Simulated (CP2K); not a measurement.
# GFN1-xTB run of C2H2N2Se (1,2,3-selenadiazole)

What is the energy difference between two shapes of C2H2N2Se (1,2,3-selenadiazole) at GFN1-xTB? 

Program for the calculation: CP2K 2026.2.

2 further runs of the same task are left out: 1 that didn't finish, 1 set aside as unsound or not needed.

### Step 1. The structure to begin with

C2H2N2Se: 7 atoms, total charge 0, spin state singlet. SMILES: `c1c[se]nn1`. The shape comes from GFN2-xTB, which is rough for such elements, and wasn't checked as a minimum.

Bond lengths: C1–C2 1.373 Å, C2–Se3 1.834 Å, Se3–N4 1.845 Å, C1–N5 1.339 Å, N4–N5 1.239 Å, C1–H6 1.075 Å, C2–H7 1.074 Å. Angles: C1–C2–Se3 109.4°, C2–C1–N5 114.5°, C2–Se3–N4 85.4°, Se3–N4–N5 112.7°, C1–N5–N4 118.0°, C1–C2–H7 126.9°, Se3–C2–H7 123.7°, C2–C1–H6 126.3°, N5–C1–H6 119.2°.

### Step 2. Energy and gradient at GFN1-xTB

The input, job.inp:

```
&GLOBAL
  PROJECT_NAME job
  RUN_TYPE ENERGY_FORCE
  PRINT_LEVEL MEDIUM
&END GLOBAL
&FORCE_EVAL
  METHOD QUICKSTEP
  &DFT
    &QS
      METHOD XTB
      EPS_DEFAULT 1.0E-10
      &XTB
        GFN_TYPE 1
        CHECK_ATOMIC_CHARGES F
      &END XTB
    &END QS
    &POISSON
      PERIODIC NONE
      POISSON_SOLVER ANALYTIC
    &END POISSON
    &SCF
      SCF_GUESS ATOMIC
      EPS_SCF 1.0E-06
      MAX_SCF 30
      &OT
        MINIMIZER DIIS
        PRECONDITIONER FULL_ALL
      &END OT
      &OUTER_SCF
        EPS_SCF 1.0E-06
        MAX_SCF 5
      &END OUTER_SCF
    &END SCF
    &PRINT
      &MOMENTS
        PERIODIC F
        REFERENCE COM
        MAX_MOMENT 1
      &END MOMENTS
      &MO_CUBES
        NLUMO 3
        NHOMO -1
        WRITE_CUBE F
      &END MO_CUBES
      &HIRSHFELD OFF
      &END HIRSHFELD
    &END PRINT
  &END DFT
  &SUBSYS
    &CELL
      ABC 12 13.1 13.1
      PERIODIC NONE
    &END CELL
    &COORD
      SCALED T
      C    0.54097250   0.54747824   0.48512328
      C    0.46405750   0.49988511   0.54637443
      Se   0.41703833   0.38180267   0.48467595
      N    0.51334750   0.41731718   0.38074847
      N    0.56287583   0.49859962   0.39760267
      H    0.58296167   0.61819733   0.50120115
      H    0.43429167   0.52566679   0.61925153
    &END COORD
  &END SUBSYS
  &PRINT
    &FORCES ON
    &END FORCES
  &END PRINT
&END FORCE_EVAL
```

Launch:

```bash
$ OMP_NUM_THREADS=1 cp2k.psmp job.inp > job.out
```

Output:

```text
CP2K| version string:                                       CP2K version 2026.2
[...]
 GLOBAL| Method name                                                        CP2K
[...]
 GLOBAL| Run type                                                   ENERGY_FORCE
[...]
                             - Atoms:                                          7
[...]
                             - Spherical basis functions:                     29
[...]
 Number of electrons:                                                         26
[...]
     1 OT DIIS     0.15E+00    0.0     0.28194801       -14.5732465538 -1.46E+01
[...]
     7 OT DIIS     0.15E+00    0.0     0.00000032       -14.9666980856 -4.43E-11
  *** SCF run converged in     7 steps ***
[...]
 TB_DIPOLE| Moment [Debye]         -1.30268853      -0.06472910       2.04877109
 TB_DIPOLE| Derivative [a.u.]       0.00000000       0.00000000       0.00000000
[...]
 ENERGY| Total FORCE_EVAL ( QS ) energy [hartree]            -14.966698085643280
 FORCES| Atomic forces [hartree/bohr]
 FORCES|   Atom     x               y               z               |f|
 FORCES|      1 -1.60022462E-02 -5.89839021E-03  1.86660641E-02   2.52840828E-02
 FORCES|      2  7.48821779E-03  3.17662258E-03 -8.47381931E-03   1.17460611E-02
 FORCES|      3 -4.02160107E-04  2.91919144E-03  3.89283508E-03   4.88237405E-03
 FORCES|      4 -1.97437998E-03 -6.57120776E-03 -4.26126086E-03   8.07696056E-03
 FORCES|      5  8.70142406E-03  2.15446809E-03 -1.12766670E-02   1.44055452E-02
 FORCES|      6  1.42987065E-03  2.82337683E-03  9.80281657E-04   3.31314638E-03
 FORCES|      7  7.59273807E-04  1.39593903E-03  4.72566318E-04   1.65784843E-03
 FORCES| Sum     1.63497688E-16 -1.07552856E-16  3.74266590E-16
 FORCES| Total atomic force                                       4.22344162E-16
[...]
```

Run time: 1.1 s. Hardware: 1 thread of Arm Neoverse V1, shared host.

### Step 3. The distorted shape, same level

The input, run.inp:

```
&GLOBAL
 PROJECT_NAME run
 RUN_TYPE ENERGY_FORCE
 PRINT_LEVEL MEDIUM
&END GLOBAL

&FORCE_EVAL
 METHOD QUICKSTEP
 &DFT
  CHARGE 0
  MULTIPLICITY 1
  &QS
   METHOD XTB
   EPS_DEFAULT 1.0E-10
   &XTB
    GFN_TYPE 1
    CHECK_ATOMIC_CHARGES F
   &END XTB
  &END QS
  &POISSON
   PERIODIC NONE
   POISSON_SOLVER ANALYTIC
  &END POISSON
  &SCF
   SCF_GUESS ATOMIC
   EPS_SCF 1.0E-06
   MAX_SCF 30
   &OT ON
    MINIMIZER DIIS
    PRECONDITIONER FULL_ALL
   &END OT
   &OUTER_SCF
    EPS_SCF 1.0E-06
    MAX_SCF 5
   &END OUTER_SCF
  &END SCF
  &PRINT
   &MOMENTS
    PERIODIC F
    REFERENCE COM
    MAX_MOMENT 1
   &END MOMENTS
   &MO_CUBES
    NLUMO 3
    NHOMO -1
    WRITE_CUBE F
   &END MO_CUBES
   &HIRSHFELD OFF
   &END HIRSHFELD
  &END PRINT
 &END DFT
 &SUBSYS
  &CELL
   ABC [angstrom] 12 13.1 13.1
   PERIODIC NONE
  &END CELL
  &COORD
   SCALED T
   C    0.54123883   0.54874706   0.48800546
   C    0.46250808   0.50007218   0.54393943
   Se   0.41669767   0.38110996   0.48674286
   N    0.51557500   0.41769011   0.38036714
   N    0.56592200   0.49990637   0.39710172
   H    0.58330233   0.61889004   0.50283004
   H    0.43644308   0.52690233   0.61963286
  &END COORD
 &END SUBSYS
 &PRINT
  &FORCES ON
  &END FORCES
 &END PRINT
&END FORCE_EVAL
```

Launch:

```bash
$ OMP_NUM_THREADS=1 cp2k.psmp run.inp > run.out
```

Output:

```text
CP2K| version string:                                       CP2K version 2026.2
[...]
 GLOBAL| Method name                                                        CP2K
[...]
 GLOBAL| Run type                                                   ENERGY_FORCE
[...]
                             - Atoms:                                          7
[...]
                             - Spherical basis functions:                     29
[...]
 Number of electrons:                                                         26
[...]
     1 OT DIIS     0.15E+00    0.0     0.30299336       -14.5284713114 -1.45E+01
[...]
     9 OT DIIS     0.15E+00    0.0     0.00000093       -14.9651533548 -2.73E-08
  *** SCF run converged in     9 steps ***
[...]
 TB_DIPOLE| Moment [Debye]         -1.32159489      -0.04035418       2.11197320
 TB_DIPOLE| Derivative [a.u.]       0.00000000       0.00000000       0.00000000
[...]
 ENERGY| Total FORCE_EVAL ( QS ) energy [hartree]            -14.965153354862512
 FORCES| Atomic forces [hartree/bohr]
 FORCES|   Atom     x               y               z               |f|
 FORCES|      1 -5.63218107E-03 -2.07683593E-02 -2.11727639E-02   3.01882783E-02
 FORCES|      2  4.48342098E-03  1.50838756E-02  2.36953410E-02   2.84445698E-02
 FORCES|      3  5.13837662E-03  1.51635850E-03 -1.06490424E-02   1.19207534E-02
 FORCES|      4  6.43563103E-03  1.16395472E-02  4.15673741E-03   1.39346644E-02
 FORCES|      5 -1.40186895E-02 -1.08055113E-02  1.13102415E-02   2.10048635E-02
 FORCES|      6  2.66215405E-03  7.63316229E-03  4.60364315E-03   9.30299742E-03
 FORCES|      7  9.31287858E-04 -4.29907283E-03 -1.19441567E-02   1.27284015E-02
 FORCES| Sum     1.24574830E-16  1.17961196E-16  1.70002901E-16
 FORCES| Total atomic force                                       2.41525813E-16
[...]
```

It took 0.66 s on 1 thread of Arm Neoverse V1, shared host.

### Step 4. Outcome

At GFN1-xTB:

| quantity | value |
| --- | --- |
| first shape: total energy | -14.96670 Eh |
| first shape: dipole moment (from atomic charges alone) | 2.43 D |
| first shape: HOMO energy | -10.99 eV |
| first shape: dispersion energy | -6.95 kJ/mol |
| first shape: largest force on an atom | 1.300 eV/Å |
| distorted shape: total energy | -14.96515 Eh |
| distorted shape: dipole moment (from atomic charges alone) | 2.49 D |
| distorted shape: HOMO energy | -11.13 eV |
| distorted shape: dispersion energy | -6.99 kJ/mol |
| distorted shape: largest force on an atom | 1.552 eV/Å |
| energy change with the atoms displaced | 0.042 eV |

In words: With the atoms displaced the energy rises by 0.04 eV (4.1 kJ/mol). The first shape isn't relaxed at this level, so the change isn't measured from a minimum. The largest force (first shape) is 1.30 eV/Å: the shape isn't a stationary point for this species at this level. The dipole (first shape) comes from point charges on the atoms alone, without atomic dipoles, so it is partial. The dipole (distorted shape) comes from point charges on the atoms alone, without atomic dipoles, so it is partial.
